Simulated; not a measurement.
# AcSb (NiAs type): from the first guess to the electronic structure, part 2 of 3

What volume does AcSb (NiAs type) take, and is it a metal or an insulator at this level? The pressure is brought towards zero step by step, and the electronic structure follows. The start comes from a prototype table, not from a measured structure.

DFT PBEsol, scalar-relativistic, plane waves, PAW. The steps go on from the part before.

## 5. Stepping to 42.039 Å³/atom, shape and atoms relaxed (PBEsol, 4×4×4 mesh)

The input, input.yaml:

```yaml
crystal:
  lattice:
    - [4.838865703, 0.0, 0.0]
    - [-2.4194328515, 4.1905806243, 0.0]
    - [0.0, 0.0, 8.2925840566]
  atoms:
    - { symbol: Ac, position: [0.0, 0.0, 0.0] }
    - { symbol: Ac, position: [0.0, 0.0, 0.5] }
    - { symbol: Sb, position: [0.3333333333, 0.6666666667, 0.25] }
    - { symbol: Sb, position: [0.6666666667, 0.3333333333, 0.75] }
basis:
  ecutwfc: 600
  ecutrho_ratio: 5
kpoints:
  mp_grid: { grid: [4, 4, 4] }
hamiltonian:
  xc: pbesol
scf:
  occupations: { method: gaussian, width: 0.05 }
output:
  forces: true
  stress: true
  eigenvalues: true
relax:
  f_tol: 0.04
  max_steps: 40
  cell: { stress_tol: 0.4, fix: [volume] }
```

Command:

```
$ dft run input.yaml --threads 4 --pin off --max-ram 4096MiB --backend cpu --events-out ev --progress --plain --runs-dir out
```

The program printed:

```text
Warning: RAYON_NUM_THREADS=4 ignored (pool sized by the plan → 4); use --threads N
Engine: dft, aarch64-unknown-linux-gnu
Pseudopotentials: kind: paw
Pseudopotential: Ac, paw, valence charge 21, recommended cutoff 590 eV (normal), Ac.paw
Pseudopotential: Sb, paw, valence charge 15, recommended cutoff 420 eV (normal), Sb.paw
Functional definition: PBEsol
  exchange = pbesol_x
  correlation = pbesol_c
Crystal: 4 atoms, lattice volume = 168.154 Å³
Basis set: ecut = 600 eV, 5661 PW (Γ), exchange–correlation on 90×90×150 points (8 copies of the dense FFT grid, shifted against one another)
Bands: 44, of which v1, the nominal top of the filled ones, is band 36 counted from 1 (35 counted from 0)
Symmetry: 24 space group operations
Space group: P63/mmc (ITA 194), of the structure as read, at distance tolerance 5.5e-5 Å
k-points: 12 of 64
Non-local potential: Ac, projectors of the file, l = 0: 3, l = 1: 3, l = 2: 3, l = 3: 3
Non-local potential: Sb, projectors of the file, l = 0: 2, l = 1: 2, l = 2: 2, l = 3: 2
PAW form: soft (Blöchl's): semilocal exchange-correlation on the pseudo side does not see the compensation charge
PAW frozen core: Ac, regenerated for the run's functional, and the local potential with it (the file was generated under x = pbe(κ = 0.804, μ = 0.2195149727645171), c = pbe(β = 0.06672455060314922))
PAW frozen core: Sb, regenerated for the run's functional, and the local potential with it (the file was generated under x = pbe(κ = 0.804, μ = 0.2195149727645171), c = pbe(β = 0.06672455060314922))
PAW one-centre angular grid: Ac, 590 points (default); XC on 64 Gauss nodes
PAW one-centre angular grid: Sb, 590 points (default); XC on 64 Gauss nodes
Initial density: superposition of atomic densities (chi_scale 0.1, normalization cell, long waves kept (reshape's long-wave potential 0.00 eV rms))
Initial wavefunctions: pseudopotential atomic-orbital guess
Functional: x = pbesol(κ = 0.804, μ = 0.12345679012345678), c = pbesol(β = 0.046)
SCF iter   1: F=—  HF=-44538.291431 eV  |F-HF|=—  |Δ(HF+E_count)|=         —  Δρ=3.64e-2  dr2=4.02e0  ethr=3.10e-3  ⟨swp⟩=14.3  Hψ=2867  notcnv=0  defer=1
preconditioner: auto → Kerker (q_TF=auto, 2.369 Å⁻¹)  [metal: Δε(μ)=0.017 eV  Ē_g=5.074 eV  σ=0.050 eV  W_gap=0.19  n_scr=36 (ndim 8)  ℏωp=11.5 eV  f_vac=0.000  D(μ)=4.90/eV (n_scr^D=36)]
SCF iter   2: F=—  HF=-44537.205372 eV  |F-HF|=—  |Δ(HF+E_count)|=    1.09e0  Δρ=1.84e-2  dr2=1.03e0  ethr=3.10e-3  ⟨swp⟩=3.8  Hψ=1063  notcnv=0  defer=32
preconditioner: auto → Resta (q_TF=auto, 2.369 Å⁻¹)  ε∞=5.5  [insulator: Δε(μ)=0.250 eV  Ē_g=5.391 eV  σ=0.050 eV  W_gap=0.89  n_scr=36 (ndim 8)  ℏωp=11.5 eV  f_vac=0.000  D(μ)=1.58/eV (n_scr^D=2)  ε∞_Penn≈5.5]
SCF iter   3: F=—  HF=-44536.907700 eV  |F-HF|=—  |Δ(HF+E_count)|=   2.98e-1  Δρ=4.90e-3  dr2=5.60e-2  ethr=1.42e-3  ⟨swp⟩=5.2  Hψ=1092  notcnv=0  defer=32
SCF iter   4: F=—  HF=-44536.901240 eV  |F-HF|=—  |Δ(HF+E_count)|=   6.46e-3  Δρ=1.21e-3  dr2=4.82e-3  ethr=7.78e-5  ⟨swp⟩=3.9  Hψ=919  notcnv=0  defer=32
SCF iter   5: F=—  HF=-44536.901567 eV  |F-HF|=—  |Δ(HF+E_count)|=   3.27e-4  Δρ=2.91e-4  dr2=1.63e-4  ethr=6.69e-6  ⟨swp⟩=2.0  Hψ=599  notcnv=0  defer=32
SCF iter   6: F=—  HF=-44536.901652 eV  |F-HF|=—  |Δ(HF+E_count)|=   8.53e-5  Δρ=7.82e-5  dr2=1.42e-5  ethr=2.26e-7  ⟨swp⟩=2.8  Hψ=865  notcnv=0  defer=32
SCF iter   7: F=—  HF=-44536.901749 eV  |F-HF|=—  |Δ(HF+E_count)|=   9.70e-5  Δρ=1.40e-5  dr2=6.13e-7  ethr=1.98e-8  ⟨swp⟩=2.0  Hψ=608  notcnv=0  defer=32
SCF iter   8: F=-44536.901749 eV  HF=-44536.901749 eV  |F-HF|=4.77e-9  |Δ(HF+E_count)|=   2.05e-7  Δρ=3.78e-6  dr2=4.21e-8  ethr=1.39e-10  ⟨swp⟩=18.8  Hψ=3268  notcnv=0
SCF 1 converged in 8 iterations: F = -44536.901749 eV  dr2 = 4.21e-8
relax step   1: F+E_penalty+E_count = -44536.90174910 eV  Δ(F+E_penalty+E_count) = +0.000e0 eV  max|allowed force component| = 7.401e-17 eV/Å  Δτ_max = 0.0000 Å  P = -3.383 GPa  Ω = 168.154 Å³  fix = [volume]  reactions: volume -3.383 GPa  (8 SCF iters, dr2 threshold 1.00e-7 eV, accepted)
[... 11 lines left out ...]
relax step   2: F+E_penalty+E_count = -44536.90596425 eV  Δ(F+E_penalty+E_count) = -4.215e-3 eV  max|allowed force component| = 1.052e-16 eV/Å  Δτ_max = 0.0000 Å  P = -3.477 GPa  Ω = 168.154 Å³  energy of the carried Pulay correction = -2.951e-7 eV  fix = [volume]  reactions: volume -3.477 GPa  (5 SCF iters, dr2 threshold 4.00e-7 eV, accepted)
[... 9 lines left out ...]
relax step   3: F+E_penalty+E_count = -44536.90596959 eV  Δ(F+E_penalty+E_count) = -5.331e-6 eV  max|allowed force component| = 1.099e-16 eV/Å  Δτ_max = 0.0000 Å  P = -3.477 GPa  Ω = 168.154 Å³  fix = [volume]  reactions: volume -3.477 GPa  stress off target by 2.32e-1 GPa on what of the cell is left free  SCF on the basis re-selected at this cell (its energy is not comparable with the rows above)  (4 SCF iters)
basis re-selected at this cell: Δ(F+E_penalty+E_count) = -5.331e-6 eV, ΔP = +0.000 GPa vs the last step (what re-selecting the basis moved, of the pressure what is left beyond the Pulay correction that the steps carried, after the strain that the cell walked since its last selection, with what the two solves' SCF thresholds leave and, on support functions, any second-order correction that the steps lacked; it is no measure of the basis error at this ecutwfc). The dense FFT grid was sized anew with the basis: this SCF ran on 45×45×80 points, the steps before it on 45×45×75, so part of this shift can come from that change (see relax.cell in the input reference). This SCF's stress stands 2.32e-1 GPa from its target on what of the cell is left free (relax.cell.stress_tol is 4.00e-1 GPa) and its largest allowed force component is 1.10e-16 eV/Å (relax.f_tol is 4.00e-2 eV/Å): within both
SCF converged after 4 iterations
Free energy (F): -44536.905970 eV
Harris-Foulkes:  -44536.905970 eV  (|F-HF|=1.16e-10)
Internal energy: -44536.904252 eV  (E = F + TS)
E sigma→0 (E₀):  -44536.905111 eV
Entropy (-TS):   -0.001718 eV (-0.429 meV/atom)
Fermi energy:    9.325369 eV
--- Per-component energies (eV) ---
  E_band       = -1747.805114
  E_kinetic    = 1203.642971
  E_local      = -10699.717133  (includes V_loc(G=0)·N_el)
  E_nonlocal   = 1997.045287
  E_hartree    = 4128.362318
  E_xc         = -1499.787071
  E_vxc        = -637.353604  (∫ρ·V_xc dr)
  E_paw        = -31960.104524  (= ΣΔE_a)
  E_vpaw       = -1868.149124  (= ΣTr[D̂ρ^β])
  E_aug_tail   = 0.001308  (compensation charges beyond the density's cutoff)
  E_ewald      = -7707.486738
  E_core_change = 1.139332  (= ΣΔE_core)
  E_smearing   = -0.001718  (= −TS)
  E_closure    = 0.000000  (closes the sum)
  Σ components = -44536.905970   (vs F -44536.905970, Δ=0.00e0)
--- Forces (eV/Å), atoms counted from 1 ---
  atom   1  Ac    -0.00000000     0.00000000    -0.00000000
  atom   2  Ac     0.00000000     0.00000000     0.00000000
  atom   3  Sb     0.00000000     0.00000000     0.00000000
  atom   4  Sb    -0.00000000    -0.00000000     0.00000000
  max |Σ_I F_I| component: 4.63e-18 eV/Å
--- Stress (GPa, compression-positive) ---
       -3.360741       0.000000      -0.000000
        0.000000      -3.360741      -0.000000
       -0.000000      -0.000000      -3.709415
  P = ⅓ Tr σ = -3.4770 GPa (-34.770 kbar)
--- Band table (eV; the first three rows and the last of 12) ---
  k-point 0: bands = ["-65.4079", "-65.4079", "-65.4079", "-65.4079", "-65.4022", "-65.4021", "-65.3913", "-65.3913", "-65.3913", "-65.3913", "-26.2139", "-26.1981", "-18.2148", "-18.2148", "-18.2147", "-18.2147", "-18.2036", "-18.2033", "-18.1995", "-18.1995", "-18.1991", "-18.1991", "-6.2006", "-5.7975", "-5.7975", "-5.7426", "-5.7426", "-5.6660", "0.5933", "1.6185", "6.0582", "8.0168", "8.0168", "9.2073", "9.3398", "9.4908", "9.4908", "10.9122", "10.9122", "11.0089", "11.0089", "11.2482", "12.0320", "13.2096"]
[... 3 lines left out ...]
--- Relaxed structure (2 steps of the walk, 2 accepted, 1 SCFs on fresh bases) ---
  F+E_penalty+E_count = -44536.90596959 eV   max|allowed force component| = 1.099e-16 eV/Å   (the final SCF, on the basis selected at the relaxed cell)
  cell:  # Å, volume = 168.1542 Å³
    - [4.8054047853837805, 0.0, 7.035099791779311e-35]
    - [-2.4027023926918902, 4.1616026196096625, 5.399431311285895e-19]
    - [1.205637022199743e-34, 1.0684733697054114e-18, 8.408471707162828]
  atoms:
    - { symbol: Ac, position: [-2.450667713564479e-34, -6.558667571899963e-35, 2.1289332375833687e-35] }
    - { symbol: Ac, position: [-2.527783052008247e-34, -7.222237291452134e-35, 0.5] }
    - { symbol: Sb, position: [0.3333333333333333, 0.6666666666666666, 0.25] }
    - { symbol: Sb, position: [0.6666666666666666, 0.3333333333333333, 0.7500000000000001] }
```

Wall time 11 s (4 threads of Arm Neoverse V1, shared host); peak memory 0.98 GiB.

Step by step:

```csv
step,energy from step 1 (meV/atom),largest force component (eV/Å),pressure (GPa),volume (Å³/atom)
1,0.0,0.000,-3.38,42.039
2,-1.1,0.000,-3.48,42.039
3,-1.1,0.000,-3.48,42.039
```

Step 1 is the start. Step 3 repeats the geometry before it on a plane-wave basis chosen anew for the final cell, which leaves the energy as it was. The run keeps the 24 symmetry operations that it found, so it can't reach a distortion that breaks them.

In short: volume 42.039 Å³/atom, pressure -3.48 GPa, a metal on this mesh.

## 6. Next volume: 39.937 Å³/atom, shape and atoms relaxed (PBEsol, 4×4×4 mesh)

input.yaml, as its differences from that of step 5:

```diff
@@ -2,5 +2,5 @@
   lattice:
-    - [4.838865703, 0.0, 0.0]
-    - [-2.4194328515, 4.1905806243, 0.0]
-    - [0.0, 0.0, 8.2925840566]
+    - [4.7239415091, 0.0, 0.0]
+    - [-2.3619707546, 4.0910533529, 0.0]
+    - [0.0, 0.0, 8.2659277001]
   atoms:
```

Command:

```
$ dft run input.yaml --threads 4 --pin off --max-ram 4096MiB --backend cpu --events-out ev --progress --plain --runs-dir out
```

The program printed:

```text
Warning: RAYON_NUM_THREADS=4 ignored (pool sized by the plan → 4); use --threads N
[... 7 set-up lines as earlier in the session ...]
Crystal: 4 atoms, lattice volume = 159.746 Å³
Basis set: ecut = 600 eV, 5313 PW (Γ), exchange–correlation on 90×90×150 points (8 copies of the dense FFT grid, shifted against one another)
Bands: 44, of which v1, the nominal top of the filled ones, is band 36 counted from 1 (35 counted from 0)
[... 1 set-up line as earlier in the session ...]
Space group: P63/mmc (ITA 194), of the structure as read, at distance tolerance 5.4e-5 Å
k-points: 12 of 64
[... 10 set-up lines as earlier in the session ...]
SCF iter   1: F=—  HF=-44538.455186 eV  |F-HF|=—  |Δ(HF+E_count)|=         —  Δρ=3.77e-2  dr2=4.07e0  ethr=3.10e-3  ⟨swp⟩=12.8  Hψ=2752  notcnv=0  defer=1
preconditioner: auto → Kerker (q_TF=auto, 2.389 Å⁻¹)  [metal: Δε(μ)=0.033 eV  Ē_g=5.193 eV  σ=0.050 eV  W_gap=0.33  n_scr=36 (ndim 8)  ℏωp=11.8 eV  f_vac=0.000  D(μ)=5.00/eV (n_scr^D=36)]
SCF iter   2: F=—  HF=-44537.354243 eV  |F-HF|=—  |Δ(HF+E_count)|=    1.10e0  Δρ=1.90e-2  dr2=1.04e0  ethr=3.10e-3  ⟨swp⟩=3.8  Hψ=1050  notcnv=0  defer=34
preconditioner: auto → Resta (q_TF=auto, 2.389 Å⁻¹)  ε∞=5.5  [insulator: Δε(μ)=0.154 eV  Ē_g=5.517 eV  σ=0.050 eV  W_gap=0.80  n_scr=36 (ndim 8)  ℏωp=11.8 eV  f_vac=0.000  D(μ)=1.40/eV (n_scr^D=2)  ε∞_Penn≈5.5]
SCF iter   3: F=—  HF=-44537.045680 eV  |F-HF|=—  |Δ(HF+E_count)|=   3.09e-1  Δρ=5.18e-3  dr2=6.08e-2  ethr=1.44e-3  ⟨swp⟩=4.9  Hψ=1077  notcnv=0  defer=34
SCF iter   4: F=—  HF=-44537.037064 eV  |F-HF|=—  |Δ(HF+E_count)|=   8.62e-3  Δρ=1.24e-3  dr2=4.74e-3  ethr=8.44e-5  ⟨swp⟩=3.9  Hψ=891  notcnv=0  defer=34
SCF iter   5: F=—  HF=-44537.037290 eV  |F-HF|=—  |Δ(HF+E_count)|=   2.26e-4  Δρ=2.89e-4  dr2=1.46e-4  ethr=6.58e-6  ⟨swp⟩=2.3  Hψ=616  notcnv=0  defer=33
SCF iter   6: F=—  HF=-44537.037360 eV  |F-HF|=—  |Δ(HF+E_count)|=   6.96e-5  Δρ=7.26e-5  dr2=1.15e-5  ethr=2.02e-7  ⟨swp⟩=2.1  Hψ=817  notcnv=0  defer=33
SCF iter   7: F=—  HF=-44537.037459 eV  |F-HF|=—  |Δ(HF+E_count)|=   9.93e-5  Δρ=1.24e-5  dr2=4.21e-7  ethr=1.59e-8  ⟨swp⟩=2.0  Hψ=621  notcnv=0  defer=33
SCF iter   8: F=-44537.037459 eV  HF=-44537.037459 eV  |F-HF|=3.64e-10  |Δ(HF+E_count)|=   8.76e-8  Δρ=3.36e-6  dr2=2.73e-8  ethr=1.39e-10  ⟨swp⟩=19.2  Hψ=3261  notcnv=0
SCF 1 converged in 8 iterations: F = -44537.037459 eV  dr2 = 2.73e-8
relax step   1: F+E_penalty+E_count = -44537.03745916 eV  Δ(F+E_penalty+E_count) = +0.000e0 eV  max|allowed force component| = 9.252e-18 eV/Å  Δτ_max = 0.0000 Å  P = -1.444 GPa  Ω = 159.746 Å³  fix = [volume]  reactions: volume -1.444 GPa  (8 SCF iters, dr2 threshold 1.00e-7 eV, accepted)
[... 2 set-up lines as earlier in the session ...]
iter 1 solved again at ethr=2.92e-7 eV; its pass at ethr=3.10e-3 eV (dr2=2.10e-4 eV) is discarded
SCF iter   1: F=—  HF=-44537.037365 eV  |F-HF|=—  |Δ(HF+E_count)|=         —  Δρ=3.16e-6  dr2=2.15e-8  ethr=2.92e-7  ⟨swp⟩=4.1  Hψ=4075  notcnv=0
eigensolver tolerance schedule: the retry pair's looser diagonalisation over-reported the residual by 9756.66 of it (diagonalisation noise at 11.25 of the residual, at the tolerance the schedule requests for it); recorded, not acted on — ethr = c·dr2/N_el stays at c = 1.0e-1
preconditioner: auto → LDOS  [metal: Δε(μ)=0.020 eV  Ē_g=10.903 eV  σ=0.050 eV  W_gap=0.22  n_scr=36 (ndim 8)  ℏωp=15.5 eV  f_vac=0.010  D(μ)=1.57/eV (n_scr^D=2)  β→1.0]
SCF iter   2: F=—  HF=-44537.037459 eV  |F-HF|=—  |Δ(HF+E_count)|=   9.44e-5  Δρ=1.74e-6  dr2=6.77e-9  ethr=2.99e-11  ⟨swp⟩=4.0  Hψ=1501  notcnv=0
SCF iter   3: F=—  HF=-44537.037459 eV  |F-HF|=—  |Δ(HF+E_count)|=  7.28e-11  Δρ=9.79e-7  dr2=4.09e-9  ethr=3.56e-12  ⟨swp⟩=13.2  Hψ=2939  notcnv=0
SCF iter   4: F=-44537.037459 eV  HF=-44537.037459 eV  |F-HF|=7.28e-12  |Δ(HF+E_count)|=   1.21e-9  Δρ=1.55e-7  dr2=2.79e-11  ethr=3.56e-12  ⟨swp⟩=4.9  Hψ=1775  notcnv=0
SCF 2 converged in 4 iterations: F = -44537.037459 eV  dr2 = 2.79e-11
relax step   2: F+E_penalty+E_count = -44537.03745917 eV  Δ(F+E_penalty+E_count) = -5.377e-9 eV  max|allowed force component| = 2.197e-17 eV/Å  Δτ_max = 0.0000 Å  P = -1.444 GPa  Ω = 159.746 Å³  fix = [volume]  reactions: volume -1.444 GPa  stress off target by 1.25e-2 GPa on what of the cell is left free  SCF on the basis re-selected at this cell (its energy is not comparable with the rows above)  (4 SCF iters)
basis re-selected at this cell: Δ(F+E_penalty+E_count) = -5.377e-9 eV, ΔP = -0.000 GPa vs the last step (what re-selecting the basis moved, of the pressure what is left beyond the Pulay correction that the steps carried, after the strain that the cell walked since its last selection, with what the two solves' SCF thresholds leave and, on support functions, any second-order correction that the steps lacked; it is no measure of the basis error at this ecutwfc). This SCF's stress stands 1.25e-2 GPa from its target on what of the cell is left free (relax.cell.stress_tol is 4.00e-1 GPa) and its largest allowed force component is 2.20e-17 eV/Å (relax.f_tol is 4.00e-2 eV/Å): within both
SCF converged after 4 iterations
Free energy (F): -44537.037459 eV
Harris-Foulkes:  -44537.037459 eV  (|F-HF|=7.28e-12)
Internal energy: -44537.035496 eV  (E = F + TS)
E sigma→0 (E₀):  -44537.036477 eV
Entropy (-TS):   -0.001964 eV (-0.491 meV/atom)
Fermi energy:    9.897531 eV
--- Per-component energies (eV) ---
  E_band       = -1696.101006
  E_kinetic    = 1207.313688
  E_local      = -10488.945695  (includes V_loc(G=0)·N_el)
  E_nonlocal   = 1997.735236
  E_hartree    = 4047.919908
  E_xc         = -1501.469330
  E_vxc        = -639.582248  (∫ρ·V_xc dr)
  E_paw        = -31960.329439  (= ΣΔE_a)
  E_vpaw       = -1868.462994  (= ΣTr[D̂ρ^β])
  E_aug_tail   = 0.001364  (compensation charges beyond the density's cutoff)
  E_ewald      = -7840.400560
  E_core_change = 1.139332  (= ΣΔE_core)
  E_smearing   = -0.001964  (= −TS)
  E_closure    = 0.000000  (closes the sum)
  Σ components = -44537.037459   (vs F -44537.037459, Δ=0.00e0)
--- Forces (eV/Å), atoms counted from 1 ---
  atom   1  Ac    -0.00000000     0.00000000     0.00000000
  atom   2  Ac     0.00000000     0.00000000     0.00000000
  atom   3  Sb    -0.00000000    -0.00000000     0.00000000
  atom   4  Sb     0.00000000     0.00000000     0.00000000
  max |Σ_I F_I| component: 4.63e-18 eV/Å
--- Stress (GPa, compression-positive) ---
       -1.449809      -0.000000       0.000000
        0.000000      -1.449809       0.000000
        0.000000       0.000000      -1.431067
  P = ⅓ Tr σ = -1.4436 GPa (-14.436 kbar)
--- Band table (eV; the first three rows and the last of 12) ---
  k-point 0: bands = ["-64.5608", "-64.5608", "-64.5608", "-64.5608", "-64.5566", "-64.5565", "-64.5452", "-64.5452", "-64.5452", "-64.5452", "-25.4008", "-25.3805", "-17.5737", "-17.5737", "-17.5736", "-17.5736", "-17.5606", "-17.5602", "-17.5568", "-17.5568", "-17.5563", "-17.5563", "-5.5136", "-5.0086", "-5.0086", "-4.9415", "-4.9415", "-4.8672", "1.0957", "2.2783", "6.5766", "8.5797", "8.5797", "9.8613", "9.9092", "10.1410", "10.1410", "11.5637", "11.5637", "11.6821", "11.6821", "12.1980", "12.6866", "14.0373"]
[... 3 lines left out ...]
--- Relaxed structure (1 steps of the walk, 1 accepted, 1 SCFs on fresh bases) ---
  F+E_penalty+E_count = -44537.03745917 eV   max|allowed force component| = 2.197e-17 eV/Å   (the final SCF, on the basis selected at the relaxed cell)
  cell:  # Å, volume = 159.7465 Å³
    - [4.723941509115937, 2.886748466610625e-11, 0.0]
    - [-2.3619707545829685, 4.091053352871765, 0.0]
    - [0.0, 0.0, 8.2659277001]
  atoms:
    - { symbol: Ac, position: [0.0, 0.0, 0.0] }
    - { symbol: Ac, position: [0.0, 0.0, 0.5] }
    - { symbol: Sb, position: [0.3333333333333333, 0.6666666666666666, 0.25] }
    - { symbol: Sb, position: [0.6666666666666665, 0.33333333333333337, 0.75] }
```

Wall time 6.7 s (4 threads of Arm Neoverse V1, shared host); peak memory 0.94 GiB.

The steps of the relaxation:

```csv
step,energy from step 1 (meV/atom),largest force component (eV/Å),pressure (GPa),volume (Å³/atom)
1,0.0,0.000,-1.44,39.937
2,0.0,0.000,-1.44,39.937
```

Step 1 is the start. Step 2 repeats the geometry before it on a plane-wave basis chosen anew for the final cell, which leaves the energy as it was.

Read off: volume 39.937 Å³/atom, pressure -1.44 GPa, no gap.

## 7. Volume 38.743 Å³/atom, shape and atoms relaxed (PBEsol, 4×4×4 mesh)

input.yaml, as its differences from that of step 6:

```diff
@@ -2,5 +2,5 @@
   lattice:
-    - [4.7239415091, 0.0, 0.0]
-    - [-2.3619707546, 4.0910533529, 0.0]
-    - [0.0, 0.0, 8.2659277001]
+    - [4.6763958532, 0.0, 0.0]
+    - [-2.3381979266, 4.049877607, 0.0]
+    - [0.0, 0.0, 8.1827325646]
   atoms:
@@ -24,4 +24,4 @@
 relax:
-  f_tol: 0.04
+  f_tol: 0.01
   max_steps: 40
-  cell: { stress_tol: 0.4, fix: [volume] }
+  cell: { stress_tol: 0.1, fix: [volume] }
```

Command:

```
$ dft run input.yaml --threads 4 --pin off --max-ram 4096MiB --backend cpu --events-out ev --progress --plain --runs-dir out
```

The program printed (excerpt; [...] marks lines left out):

```text
Warning: RAYON_NUM_THREADS=4 ignored (pool sized by the plan → 4); use --threads N
[...]
[... 4 set-up lines as earlier in the session ...]
[...]
Crystal: 4 atoms, lattice volume = 154.971 Å³
[...]
  cell:  # Å, volume = 154.9714 Å³
    - [4.669264987218504, 0.0, 0.0]
    - [-2.334632493609252, 4.0437020959324474, 0.0]
    - [0.0, 0.0, 8.207744863171346]
  atoms:
    - { symbol: Ac, position: [-6.252464419831544e-35, -1.2504928839663088e-34, 0.0] }
    - { symbol: Ac, position: [-6.432035074127276e-35, -1.2864070148254552e-34, 0.5] }
    - { symbol: Sb, position: [0.33333333333333337, 0.6666666666666667, 0.25] }
    - { symbol: Sb, position: [0.6666666666666665, 0.33333333333333337, 0.7500000000000001] }
```

It took 9.5 s on 4 threads of Arm Neoverse V1, shared host; peak memory 0.92 GiB.

Step by step:

```csv
step,energy from step 1 (meV/atom),largest force component (eV/Å),pressure (GPa),volume (Å³/atom)
1,0.0,0.000,-0.03,38.743
2,-0.1,0.000,-0.05,38.743
3,-0.1,0.000,-0.05,38.743
```

Step 1 is the start. Step 3 repeats the geometry before it on a plane-wave basis chosen anew for the final cell, which leaves the energy as it was. The run keeps the 24 symmetry operations that it found, so it can't reach a distortion that breaks them.

This gives: volume 38.743 Å³/atom, pressure -0.05 GPa, a metal on this mesh.

## 8. The same volume on a finer mesh, shape and atoms relaxed

input.yaml, as its differences from that of step 7:

```diff
@@ -2,5 +2,5 @@
   lattice:
-    - [4.6763958532, 0.0, 0.0]
-    - [-2.3381979266, 4.049877607, 0.0]
-    - [0.0, 0.0, 8.1827325646]
+    - [4.6692649872, 0.0, 0.0]
+    - [-2.3346324936, 4.0437020959, 0.0]
+    - [0.0, 0.0, 8.2077448632]
   atoms:
@@ -14,3 +14,3 @@
 kpoints:
-  mp_grid: { grid: [4, 4, 4] }
+  mp_grid: { grid: [8, 8, 4] }
 hamiltonian:
```

Command:

```
$ dft run input.yaml --threads 4 --pin off --max-ram 4096MiB --backend cpu --events-out ev --progress --plain --runs-dir out
```

The program printed (excerpt; [...] marks lines left out):

```text
Warning: RAYON_NUM_THREADS=4 ignored (pool sized by the plan → 4); use --threads N
[...]
[... 4 set-up lines as earlier in the session ...]
[...]
Crystal: 4 atoms, lattice volume = 154.971 Å³
[...]
  cell:  # Å, volume = 154.9714 Å³
    - [4.669264987190519, 0.0, 0.0]
    - [-2.3346324935952594, 4.043702095908211, 0.0]
    - [0.0, 0.0, 8.2077448632]
  atoms:
    - { symbol: Ac, position: [0.0, 0.0, 0.0] }
    - { symbol: Ac, position: [0.0, 0.0, 0.49999999999999994] }
    - { symbol: Sb, position: [0.3333333333333333, 0.6666666666666666, 0.24999999999999997] }
    - { symbol: Sb, position: [0.6666666666666665, 0.3333333333333333, 0.75] }
```

It took 14 s on 4 threads of Arm Neoverse V1, shared host; peak memory 1 GiB.

The steps of the relaxation:

```csv
step,energy from step 1 (meV/atom),largest force component (eV/Å),pressure (GPa),volume (Å³/atom)
1,0.0,0.000,-0.09,38.743
2,0.0,0.000,-0.09,38.743
```

Step 1 is the start. Step 2 repeats the geometry before it on a plane-wave basis chosen anew for the final cell, which leaves the energy as it was.

This gives: volume 38.743 Å³/atom, pressure -0.09 GPa, metallic.

[end of part 2 of 3]
